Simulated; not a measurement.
# interstitial Ti in Si: molecular dynamics, part 2 of 3

Purpose: to see whether the interstitial stays in its void or moves on. The start is relaxed first. Runs: 190 steps of 3 fs under a Langevin thermostat at 600 K; 200 steps of 3 fs under a Langevin thermostat at 840 K. The host cell (diamond) has 16 atoms; the extra atom is the last.

DFT PBE, plane waves, PAW, scalar-relativistic, no spin polarisation. Earlier steps stand in the parts before.

## (6) What the atoms did

One step in 14; energies are changes from step 0; msd is the mean square displacement from the start, the centre of mass held:

```
time (fs)  T (K)  potential energy change (meV/atom)  msd Si (Å²)  msd Ti (Å²)
      0.0    565                                 0.0        0.000        0.000
     42.0    511                                73.1        0.026        0.031
     84.0    432                                63.2        0.038        0.006
    126.0    616                                57.1        0.041        0.005
    168.0    602                                77.4        0.051        0.001
    210.0    540                                54.3        0.041        0.027
    252.0    615                                92.7        0.073        0.010
    294.0    607                                82.4        0.074        0.014
    336.0    622                               100.1        0.085        0.029
    378.0    649                                63.7        0.080        0.022
    420.0    760                                85.0        0.077        0.010
    462.0    617                                75.0        0.067        0.031
    504.0    650                                95.2        0.085        0.025
    546.0    642                                93.7        0.096        0.027
    570.0    661                               102.6        0.096        0.005
```

time (fs), T (K) and a bar:
```
      0.0        565 ##########
     24.0        547 #########
     51.0        550 #########
     75.0        464 ###
     99.0        611 ##############
    123.0        573 ###########
    150.0        460 ##
    174.0        451 ##
    198.0        426 
    222.0        645 ################
    249.0        834 ##############################
    273.0        625 ###############
    297.0        526 #######
    321.0        549 #########
    348.0        436 #
    372.0        567 ##########
    396.0        788 ###########################
    420.0        760 #########################
    447.0        665 ##################
    471.0        533 ########
    495.0        767 #########################
    519.0        491 #####
    546.0        642 ################
    570.0        661 #################
```

Pair distribution over the second half of the run:

```
r (Å)  g Si–Si  g Si–Ti
 0.68     0.00     0.00
 0.84     0.00     0.00
 1.00     0.00     0.00
 1.16     0.00     0.00
 1.32     0.00     0.00
 1.48     0.00     0.00
 1.64     0.00     0.00
 1.80     0.00     0.00
 1.96     0.00     0.00
 2.12     0.32     0.00
 2.28     3.51     1.14
 2.44     3.24     3.98
 2.60     0.46     4.13
 2.76     0.05     3.33
 2.92     0.00     1.47
 3.08     0.00     0.34
```

First peaks of g(r) (not always the tallest), and, where a minimum follows, the mean number of second-named atoms round a first-named one up to the next minimum:

```
 pair  peak (Å)  height  minimum (Å)  neighbours
Si–Si      2.36     4.4            -           -
Si–Ti      2.44     4.0            -           -
```

## (7) Positions and forces

Positions (Å) and forces (eV/Å):

```xyz
17
Lattice="0.000 5.430 5.430 5.430 0.000 5.430 5.430 5.430 0.000" Properties=species:S:1:pos:R:3:forces:R:3 pbc="T T T" time_fs=96.0 T=555 dE=0.9182
Si    0.005   -0.237    0.059   -0.103    0.962   -0.892
Si    1.227    1.284    1.316   -0.697    0.332    0.023
Si    2.428    2.749    0.044    1.273   -0.005   -1.335
Si    4.113    3.796    1.282   -0.753    0.015    0.819
Si    2.786    0.190    2.532    0.137   -0.310    0.603
Si    4.079    1.291    4.119   -0.470   -0.819    1.236
Si    5.462    2.525    2.822    0.495    0.605   -0.949
Si    6.900    4.153    3.785   -0.015   -0.477    0.795
Si   -0.071    2.677    2.678   -0.050    0.491   -0.489
Si    1.338    4.025    3.977    0.380   -0.366    0.266
Si    2.810    5.425    2.625   -0.426    0.156   -0.512
Si    4.029    6.865    4.076   -0.611   -0.121    0.876
Si    2.664    2.633    5.542   -1.131   -0.782   -0.203
Si    3.971    4.099    6.720    1.367   -0.125    0.279
Si    5.618    5.469    5.250   -0.806    0.125    0.088
Si    6.664    6.618    6.869    1.083    0.482   -0.244
Ti    4.049    4.049    4.104    0.327   -0.165   -0.360
17
Lattice="0.000 5.430 5.430 5.430 0.000 5.430 5.430 5.430 0.000" Properties=species:S:1:pos:R:3:forces:R:3 pbc="T T T" time_fs=189.0 T=504 dE=1.1563
Si    0.016   -0.267    0.108    0.267    1.197   -0.786
Si    1.302    1.387    1.229   -0.371   -0.945   -0.519
Si    2.497    2.723   -0.170    0.537    0.663    0.134
Si    3.957    3.925    1.253   -0.307   -0.942    1.411
Si    2.737    0.095    2.434    0.731   -0.829    0.804
Si    3.941    1.085    4.210    0.058    0.090   -0.016
Si    5.305    2.386    2.764    0.005    0.785   -0.546
Si    6.818    4.040    3.710   -0.690    0.269    0.362
Si    0.169    2.629    2.714   -1.516    0.465    0.730
Si    1.431    3.939    4.138   -0.821    0.814   -0.722
Si    2.855    5.449    2.770   -0.895    0.549   -0.607
Si    4.117    6.893    4.261    0.737   -0.557   -1.014
Si    2.628    2.627    5.509   -0.260   -1.712    1.152
Si    4.173    3.977    6.749    0.082    0.272    0.974
Si    5.601    5.435    5.382   -0.134   -0.583   -0.833
Si    6.782    6.644    6.827    0.618    0.392    1.219
Ti    4.002    3.986    4.233    1.960    0.072   -1.743
17
Lattice="0.000 5.430 5.430 5.430 0.000 5.430 5.430 5.430 0.000" Properties=species:S:1:pos:R:3:forces:R:3 pbc="T T T" time_fs=285.0 T=635 dE=1.2987
Si   -0.088   -0.069   -0.059    0.572   -0.572    1.745
Si    1.358    1.347    1.183    0.084    0.128    0.172
Si    2.804    2.834   -0.024   -1.570    0.257    0.782
Si    3.920    4.151    1.535    0.653    0.618   -0.609
Si    2.790   -0.014    2.465    0.018    0.615    0.388
Si    4.018    1.236    4.135   -0.890    0.106   -1.006
Si    5.415    2.670    2.745   -0.731    0.067   -0.352
Si    6.923    4.061    3.830    0.455    0.113    0.936
Si    0.182    2.504    2.903   -0.222    0.682   -0.549
Si    1.433    3.962    4.312    0.273   -0.795   -0.106
Si    2.736    5.572    3.055   -0.139    0.184   -0.363
Si    4.247    6.849    4.494    0.981   -1.372   -1.318
Si    2.795    2.328    5.795    0.301    1.170   -0.606
Si    4.264    3.972    6.853   -0.309   -1.479    1.363
Si    5.716    5.223    5.609    0.061    0.446   -1.069
Si    6.621    6.694    7.032    1.516   -0.915    0.224
Ti    4.152    3.927    4.250   -1.054    0.746    0.367
17
Lattice="0.000 5.430 5.430 5.430 0.000 5.430 5.430 5.430 0.000" Properties=species:S:1:pos:R:3:forces:R:3 pbc="T T T" time_fs=381.0 T=660 dE=1.0655
Si   -0.101   -0.143   -0.113    1.390    1.074    0.411
Si    1.569    1.283    1.081   -0.889   -0.689    0.185
Si    2.833    2.742   -0.200    0.011    0.324    0.087
Si    3.959    4.178    1.337   -0.564   -0.173    0.700
Si    2.978   -0.034    2.492   -0.907    0.700   -0.578
Si    4.136    1.336    3.929    0.383   -0.660    0.386
Si    5.458    2.713    2.533   -0.427    0.871   -0.111
Si    6.979    4.109    3.746    0.052   -0.497    0.921
Si    0.228    2.538    2.611    0.766    0.418   -0.579
Si    1.383    3.828    4.243   -0.071   -0.118   -0.421
Si    2.576    5.612    3.120    1.730   -1.165    0.803
Si    4.515    6.865    4.221   -1.140   -0.619    0.056
Si    2.824    2.364    5.518   -0.594    0.583    0.067
Si    4.249    3.920    6.722    0.362   -0.586    0.619
Si    5.759    5.295    5.446    0.886    0.847    0.511
Si    6.842    6.669    7.025   -0.054   -0.124   -1.573
Ti    4.196    4.054    4.193   -0.933   -0.185   -1.482
17
Lattice="0.000 5.430 5.430 5.430 0.000 5.430 5.430 5.430 0.000" Properties=species:S:1:pos:R:3:forces:R:3 pbc="T T T" time_fs=474.0 T=509 dE=1.4967
Si    0.259   -0.275   -0.233    0.319    1.015    1.115
Si    1.839    1.041    1.156   -1.987    1.528   -1.971
Si    3.151    2.776    0.057   -0.861   -1.482   -0.126
Si    4.210    4.237    1.396    0.442    0.852   -0.126
Si    3.037   -0.092    2.534    1.680   -0.959    1.866
Si    4.359    1.289    4.000   -0.198   -1.343   -0.353
Si    5.602    2.710    2.561    0.433    0.204    0.115
Si    7.327    3.792    3.848   -1.288    0.884    0.362
Si    0.384    2.339    2.537   -0.306    0.312   -0.366
Si    1.571    3.711    3.964    0.501    0.105   -0.018
Si    2.885    5.693    2.934   -0.243   -1.507   -0.056
Si    4.439    6.770    4.157    0.636    0.678    0.080
Si    2.878    2.260    5.412   -0.134    1.141    0.600
Si    4.453    3.933    6.773   -0.053   -0.959   -0.650
Si    5.855    5.362    5.335    0.273   -1.123   -0.314
Si    6.875    6.640    6.940    0.140    0.027   -0.942
Ti    4.205    3.950    4.064    0.645    0.625    0.784
17
Lattice="0.000 5.430 5.430 5.430 0.000 5.430 5.430 5.430 0.000" Properties=species:S:1:pos:R:3:forces:R:3 pbc="T T T" time_fs=570.0 T=661 dE=1.7448
Si    0.084   -0.183   -0.388    2.625   -0.278   -0.035
Si    1.579    1.156    0.945   -0.377   -0.439    0.142
Si    3.080    2.706    0.144    0.068    0.368   -0.705
Si    4.429    4.240    1.279   -1.265   -0.317    1.286
Si    2.965   -0.027    2.412    0.257   -0.327    0.133
Si    4.279    1.271    3.905   -1.131   -0.083   -0.638
Si    5.629    2.658    2.636    1.356    0.330   -0.758
Si    7.357    4.073    4.028    0.017   -1.160   -0.977
Si    0.260    2.385    2.385    0.113    0.564    1.745
Si    1.696    3.910    3.755   -0.581   -0.436    0.220
Si    3.082    5.731    2.852    0.655   -0.854    0.013
Si    4.619    6.816    4.391    0.577   -0.501   -1.135
Si    2.937    2.405    5.398   -1.106    0.315   -0.321
Si    4.284    3.808    6.656    0.417    0.626    0.453
Si    6.090    5.083    5.524   -1.561    1.008    0.606
Si    6.929    6.681    6.927    0.870   -0.055   -0.725
Ti    4.438    3.977    4.042   -0.935    1.240    0.695
```

Reading of run 1. Against a set 600 K the second half averages 607 K with a spread of 85 K (in equilibrium 17 atoms would scatter by about 119 K, over a far longer run). The farthest move is 0.59 Å, against a mean nearest distance of 2.3 Å at the start: no atom has changed site so far. The interstitial Ti17 strays up to 0.21 Å from where this run began and ends 0.08 Å from it (the host's drift taken out), so it has kept its site.

## (8) Run 2

200 steps of 3 fs under a Langevin thermostat at 840 K, starting from the last frame of an earlier run, with new velocities.

input.yaml

```yaml
crystal:
  lattice:
    - [0.0, 5.43, 5.43]
    - [5.43, 0.0, 5.43]
    - [5.43, 5.43, 0.0]
  atoms:
    - { symbol: Si, position: [-0.06032939, -0.01112598, 0.02659982] }
    - { symbol: Si, position: [0.04811776, 0.12597995, 0.16477234] }
    - { symbol: Si, position: [-0.0212706, 0.04772744, 0.51958457] }
    - { symbol: Si, position: [0.10042226, 0.13518757, 0.68039762] }
    - { symbol: Si, position: [-0.0534074, 0.49758976, 0.0484682] }
    - { symbol: Si, position: [0.08255727, 0.63659666, 0.15144069] }
    - { symbol: Si, position: [-0.03087924, 0.51630329, 0.52033548] }
    - { symbol: Si, position: [0.06853431, 0.67325416, 0.6815553] }
    - { symbol: Si, position: [0.41528659, 0.02397314, 0.02385908] }
    - { symbol: Si, position: [0.54962035, 0.14183772, 0.17045412] }
    - { symbol: Si, position: [0.50653812, 0.01870017, 0.54883793] }
    - { symbol: Si, position: [0.60660061, 0.2020527, 0.64862109] }
    - { symbol: Si, position: [0.44799438, 0.54612795, -0.00518564] }
    - { symbol: Si, position: [0.56916234, 0.65668828, 0.13216974] }
    - { symbol: Si, position: [0.41588966, 0.60141181, 0.52021207] }
    - { symbol: Si, position: [0.61502859, 0.66062148, 0.61543817] }
    - { symbol: Ti, position: [0.32981469, 0.41462497, 0.4026033] }
basis:
  ecutwfc: 200.0
kpoints:
  mp_grid: { grid: [2, 2, 2] }
hamiltonian:
  xc: pbe
  pseudopotentials: { kind: paw, paw: { folder: soft_1 } }
scf:
  occupations: { method: fermi_dirac, width: 0.02 }
  lower_state_search: "off"
  max_iter: 59
md:
  timestep: 3.0
  n_steps: 200
  ensemble: nvt_langevin
  temperature: 840.0
  initial_velocities: maxwell_boltzmann
  seed: 680030
  friction: 0.05
```

On the command line:

```bash
$ dft run input.yaml --threads 1 --pin off --max-ram 3072MiB --backend cpu --events-out ev --progress --plain --runs-dir out
```

The log of the run, cut to the lines that bear on the results:

```text
Warning: md: disabling space-group detection — thermal motion breaks the input geometry's symmetry, so no spatial operation reduces the k-mesh or symmetrises the density; time reversal is kept, so that k and −k are solved as one point where they differ and the mesh holds both, and exact [...]
Warning: basis.ecutwfc = 200 eV is below the records' recommended 420 eV, and the density's cutoff is lower with it unless basis.ecutrho_ratio is high enough to keep the records' density cutoff: compare with a run at a higher cutoff
Warning: RAYON_NUM_THREADS=1 ignored (pool sized by the plan → 1); use --threads N
[...]
Pseudopotentials: kind: paw
[...]
md step     8: t =    24.00 fs  T =   803.8 K  F+E_penalty+E_count = -12663.98071291 eV  E_kin = 1.766216 eV  (7 SCF iters)
[...]
md step    16: t =    48.00 fs  T =   674.4 K  F+E_penalty+E_count = -12663.90916532 eV  E_kin = 1.482000 eV  (6 SCF iters)
[...]
md step    24: t =    72.00 fs  T =   746.2 K  F+E_penalty+E_count = -12664.04677035 eV  E_kin = 1.639741 eV  (7 SCF iters)
[...]
md step    32: t =    96.00 fs  T =   618.7 K  F+E_penalty+E_count = -12664.21286031 eV  E_kin = 1.359584 eV  (7 SCF iters)
md step    33: t =    99.00 fs  T =   644.3 K  F+E_penalty+E_count = -12664.24835011 eV  E_kin = 1.415851 eV  (7 SCF iters)
md step    34: t =   102.00 fs  T =   664.0 K  F+E_penalty+E_count = -12664.21285879 eV  E_kin = 1.459185 eV  (7 SCF iters)
```

## (9) The output, continued: dynamics from the last frame of the run before

The log, continued, cut to the lines that bear on the results:

```text
md step    35: t =   105.00 fs  T =   671.5 K  F+E_penalty+E_count = -12664.11380334 eV  E_kin = 1.475570 eV  (6 SCF iters)
[...]
md step    57: t =   171.00 fs  T =   826.8 K  F+E_penalty+E_count = -12664.23829177 eV  E_kin = 1.816730 eV  (7 SCF iters)
[...]
md step    79: t =   237.00 fs  T =   897.5 K  F+E_penalty+E_count = -12663.62308794 eV  E_kin = 1.972253 eV  (7 SCF iters)
[...]
  atom   3  Si    -0.21088952     0.49225130    -0.84702559
  atom   4  Si    -2.35911675     1.02855512    -0.45245715
  atom   5  Si    -0.42920720    -1.49548684     0.37326679
  atom   6  Si    -0.49322007     0.49596161    -0.14132317
  atom   7  Si     2.15987660    -1.54137700     1.28412962
  atom   8  Si     0.29476049     0.30013379    -0.46587577
[...]
--- MD trajectory: 200 steps, t = 0.0 → 600.0 fs ---
  final state: T = 720.4 K   F+E_penalty+E_count = -12663.28450202 eV   E_kin = 1.582996 eV
```

Run time: 7.8 min. Hardware: 1 thread of Arm Neoverse V1, shared host; peak memory 0.39 GiB.

(Part 2 of 3 ends here.)
